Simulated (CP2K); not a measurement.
**C2F5 (pentafluoroethyl): UBLYP-D3(BJ)/DZVP-MOLOPT-SR-GTH (core potential)**

What is the vertical ionisation energy of C2F5 (pentafluoroethyl) at UBLYP-D3(BJ)/DZVP-MOLOPT-SR-GTH (core potential)? 

Program for the calculation: CP2K 2026.2.

1 further run of the same task is left out (set aside as unsound or not needed).

## Step 1: Starting point

The species is C2F5 (7 atoms), meant as a doublet with charge 0. As SMILES, `F[C](F)C(F)(F)F`. The shape is that of a PBE0-D4/def2-TZVP optimisation.

Bond lengths: F1–C2 1.312 Å, C2–F3 1.312 Å, C2–C4 1.514 Å, C4–F5 1.327 Å, C4–F6 1.327 Å, C4–F7 1.338 Å. Angles: F1–C2–F3 112.2°, F1–C2–C4 114.4°, F3–C2–C4 114.4°, C2–C4–F5 109.8°, C2–C4–F6 109.7°, C2–C4–F7 111.6°, F5–C4–F6 109.4°, F5–C4–F7 108.1°, F6–C4–F7 108.1°.

## Step 2: A single-point energy at UBLYP-D3(BJ)/DZVP-MOLOPT-SR-GTH (core potential)

gas.inp reads:

```
&GLOBAL
  PROJECT gas
  RUN_TYPE ENERGY
  PRINT_LEVEL MEDIUM
&END

&FORCE_EVAL
  METHOD Quickstep
  &DFT
    BASIS_SET_FILE_NAME BASIS_MOLOPT
    POTENTIAL_FILE_NAME GTH_POTENTIALS
    MULTIPLICITY 2
    UKS T
    &QS
      METHOD GPW
      EPS_DEFAULT 1.0E-10
    &END
    &MGRID
      CUTOFF 400
      REL_CUTOFF 50
      NGRIDS 4
    &END
    &POISSON
      PERIODIC NONE
      POISSON_SOLVER MULTIPOLE
    &END
    &SCF
      SCF_GUESS ATOMIC
      EPS_SCF 1.0E-05
      MAX_SCF 40
      &OT
        MINIMIZER DIIS
        PRECONDITIONER FULL_ALL
      &END
      &OUTER_SCF
        EPS_SCF 1.0E-05
        MAX_SCF 2
      &END
    &END
    &XC
      &XC_FUNCTIONAL BLYP
      &END
      &VDW_POTENTIAL
        POTENTIAL_TYPE PAIR_POTENTIAL
        &PAIR_POTENTIAL
          TYPE DFTD3(BJ)
          PARAMETER_FILE_NAME dftd3.dat
          REFERENCE_FUNCTIONAL BLYP
          R_CUTOFF 15
        &END
      &END
    &END
    &PRINT
      &MOMENTS
        PERIODIC F
        REFERENCE COM
        MAX_MOMENT 1
      &END
      &MO_CUBES
        NLUMO 2
        NHOMO -1
        WRITE_CUBE F
      &END
      &HIRSHFELD OFF
      &END
    &END
  &END
  &SUBSYS
    &CELL
      ABC 10 10 9.5
      PERIODIC NONE
    &END
    &COORD
      F      6.497915     4.131050     5.519950
      C      5.258895     4.508650     5.730150
      F      4.472755     3.495840     6.009660
      C      4.708545     5.457870     4.686490
      F      5.514845     6.504160     4.562180
      F      3.502085     5.873180     5.050240
      F      4.603165     4.868730     3.490340
    &END
    &KIND F
      BASIS_SET DZVP-MOLOPT-SR-GTH-q7
      POTENTIAL GTH-BLYP-q7
    &END
    &KIND C
      BASIS_SET DZVP-MOLOPT-SR-GTH-q4
      POTENTIAL GTH-BLYP-q4
    &END
  &END
&END
```

The run is started by

```bash
$ OMP_NUM_THREADS=1 cp2k.psmp -i gas.inp > gas.out 2>&1
```

Log:

```text
CP2K| version string:                                       CP2K version 2026.2
[...]
 GLOBAL| Method name                                                        CP2K
[...]
 GLOBAL| Run type                                                         ENERGY
[...]
 DFT| Spin unrestricted (spin-polarized) Kohn-Sham calculation               UKS
 DFT| Multiplicity                                                             2
[...]
 DFT| Charge                                                                   0
[...]
 FUNCTIONAL| BECKE88:
 FUNCTIONAL| LYP:
[...]
 QS| Method:                                                                 GPW
[...]
 QS| Density cutoff [a.u.]:                                                200.0
[...]
 QS| Relative density cutoff [a.u.]:                                        25.0
[...]
                             - Atoms:                                          7
[...]
                             - Spherical basis functions:                     91
[...]
 Number of electrons:                                                         22
[...]
     1 OT DIIS     0.15E+00    3.4     0.06909274      -128.6450945312 -1.29E+02
[...]
     5 OT DIIS     0.15E+00    4.4     0.00000795      -132.4763098745 -3.16E-07
  *** SCF run converged in     5 steps ***
[...]
  Overlap energy of the core charge distribution:               0.00000003600016
  Self energy of the core charge distribution:               -349.90240243524994
  Core Hamiltonian energy:                                     99.41217026250654
  Hartree energy:                                             144.75553523646366
  Exchange-correlation energy:                                -26.73362234598027
  Dispersion energy:                                           -0.00799062828295
  Total energy:                                              -132.47630987454278
[...]
                     Mulliken Population Analysis
 #  Atom  Element  Kind  Atomic population (alpha,beta) Net charge  Spin moment
       1     F        1         3.593818     3.522555    -0.116373     0.071263
       2     C        2         2.254847     1.448518     0.296635     0.806329
       3     F        1         3.594317     3.523022    -0.117339     0.071296
       4     C        2         1.867487     1.841679     0.290834     0.025808
       5     F        1         3.559015     3.558215    -0.117230     0.000800
       6     F        1         3.559034     3.558244    -0.117279     0.000790
       7     F        1         3.571481     3.547767    -0.119248     0.023714
 # Total charge and spin       22.000000    21.000000    -0.000000     1.000000
[...]
  Dipole moment [Debye]
    X=  0.1492059E+00 Y= -0.1191440E+00 Z=  0.4683466E+00  Total=      0.5057729
[...]
 HOMO - LUMO gap [eV] :    6.291973
 ENERGY| Total FORCE_EVAL ( QS ) energy [hartree]           -132.476309874542778
[...]
```

It took 3.5 min on 1 thread of Intel Xeon at 2.70GHz, shared host; peak memory 1.1 GiB.

## Step 3: The singlet cation

job.inp reads:

```
&FORCE_EVAL
  METHOD QUICKSTEP
  &DFT
    BASIS_SET_FILE_NAME BASIS_MOLOPT
    POTENTIAL_FILE_NAME GTH_POTENTIALS
    CHARGE 1
    &QS
      METHOD GPW
      EPS_DEFAULT 1.0E-10
    &END QS
    ! real-space grids
    &MGRID
      CUTOFF 400
      REL_CUTOFF 50
      NGRIDS 4
    &END MGRID
    ! isolated system
    &POISSON
      PERIODIC NONE
      POISSON_SOLVER MULTIPOLE
    &END POISSON
    &SCF
      SCF_GUESS ATOMIC
      EPS_SCF 1.0E-06
      MAX_SCF 30
      &OT
        MINIMIZER DIIS
        PRECONDITIONER FULL_ALL
      &END OT
      &OUTER_SCF
        EPS_SCF 1.0E-06
        MAX_SCF 8
      &END OUTER_SCF
    &END SCF
    &XC
      &XC_FUNCTIONAL BLYP
      &END XC_FUNCTIONAL
      &VDW_POTENTIAL
        POTENTIAL_TYPE PAIR_POTENTIAL
        &PAIR_POTENTIAL
          TYPE DFTD3(BJ)
          PARAMETER_FILE_NAME dftd3.dat
          REFERENCE_FUNCTIONAL BLYP
          R_CUTOFF 15
        &END PAIR_POTENTIAL
      &END VDW_POTENTIAL
    &END XC
    &PRINT
      &MOMENTS
        PERIODIC F
        REFERENCE COM
        MAX_MOMENT 1
      &END MOMENTS
      &MO_CUBES
        NLUMO 1
        NHOMO -1
        WRITE_CUBE F
      &END MO_CUBES
      &HIRSHFELD OFF
      &END HIRSHFELD
    &END PRINT
  &END DFT
  ! atoms, cell and kinds
  &SUBSYS
    &CELL
      ABC 10 10 9.5
      PERIODIC NONE
    &END CELL
    &COORD
      UNIT bohr
      F      2.9499192    -1.5987461     0.9693350
      C      0.6085107    -0.8851855     1.3665554
      F     -0.8770786    -2.7991190     1.8947528
      C     -0.4315001     0.9085803    -0.6056761
      F      1.0921861     2.8857819    -0.8405880
      F     -2.7113790     1.6934025     0.0817118
      F     -0.6306394    -0.2047329    -2.8660720
    &END COORD
    &TOPOLOGY
      &CENTER_COORDINATES
      &END CENTER_COORDINATES
    &END TOPOLOGY
    &KIND F
      BASIS_SET DZVP-MOLOPT-SR-GTH-q7
      POTENTIAL GTH-BLYP-q7
    &END KIND
    &KIND C
      BASIS_SET DZVP-MOLOPT-SR-GTH-q4
      POTENTIAL GTH-BLYP-q4
    &END KIND
  &END SUBSYS
&END FORCE_EVAL

&GLOBAL
  PROJECT job
  RUN_TYPE ENERGY
  PRINT_LEVEL MEDIUM
&END GLOBAL
```

The run is started by

```bash
$ OMP_NUM_THREADS=1 cp2k.psmp -i job.inp -o job.out
```

Log (excerpt; [...] marks lines left out):

```text
CP2K| version string:                                       CP2K version 2026.2
[...]
 GLOBAL| Method name                                                        CP2K
[...]
 GLOBAL| Run type                                                         ENERGY
[...]
 DFT| Spin restricted Kohn-Sham (RKS) calculation                            RKS
 DFT| Multiplicity                                                             1
[...]
 DFT| Charge                                                                   1
[...]
 FUNCTIONAL| BECKE88:
 FUNCTIONAL| LYP:
[...]
 QS| Method:                                                                 GPW
[...]
 QS| Density cutoff [a.u.]:                                                200.0
[...]
 QS| Relative density cutoff [a.u.]:                                        25.0
[...]
                             - Atoms:                                          7
[...]
                             - Spherical basis functions:                     91
[...]
 Number of electrons:                                                         42
[...]
     1 OT DIIS     0.15E+00    2.7     0.14541148      -127.9909653954 -1.28E+02
[...]
    10 OT DIIS     0.15E+00    3.0     0.00000045      -132.1027741891 -1.56E-10
  *** SCF run converged in    10 steps ***
[...]
  Overlap energy of the core charge distribution:               0.00000003600018
  Self energy of the core charge distribution:               -349.90240243524994
  Core Hamiltonian energy:                                     98.38977758382617
  Hartree energy:                                             145.65814212654493
  Exchange-correlation energy:                                -26.24030087191863
  Dispersion energy:                                           -0.00799062831054
  Total energy:                                              -132.10277418910783
[...]
                     Mulliken Population Analysis
 #  Atom  Element  Kind  Atomic population                           Net charge
       1     F        1          6.877372                              0.122628
       2     C        2          3.489600                              0.510400
       3     F        1          6.878254                              0.121746
[...]
  Dipole moment [Debye]
    X=  0.1244188E+01 Y= -0.1985213E+01 Z=  0.2562905E+01  Total=      3.4723987
[...]
 HOMO - LUMO gap [eV] :    2.215585
 ENERGY| Total FORCE_EVAL ( QS ) energy [hartree]           -132.102774189107834
[...]
```

Run time: 1.8 min. Hardware: 1 thread of Intel Xeon at 2.70GHz, shared host; peak memory 0.85 GiB.

## Step 4: Outcome

Level: UBLYP-D3(BJ)/DZVP-MOLOPT-SR-GTH (core potential).

| quantity | value |
| --- | --- |
| doublet C2F5: total energy | -132.47631 Eh |
| doublet C2F5: dipole moment | 0.51 D |
| doublet C2F5: HOMO energy (highest over α and β) | -5.97 eV |
| doublet C2F5: LUMO energy (lowest over α and β) | -3.44 eV |
| doublet C2F5: dispersion energy | -20.98 kJ/mol |
| doublet C2F5: ⟨S²⟩ | 0.752 |
| singlet cation: total energy | -132.10277 Eh |
| singlet cation: HOMO energy | -16.25 eV |
| singlet cation: LUMO energy | -14.04 eV |
| singlet cation: HOMO–LUMO gap | 2.22 eV |
| singlet cation: dispersion energy | -20.98 kJ/mol |
| vertical ionisation energy (to the singlet cation) | 10.164 eV |

In words: Removing an electron at fixed nuclei costs 10.16 eV (234 kcal/mol). Only the singlet of the ionised species was computed; a triplet could lie lower.
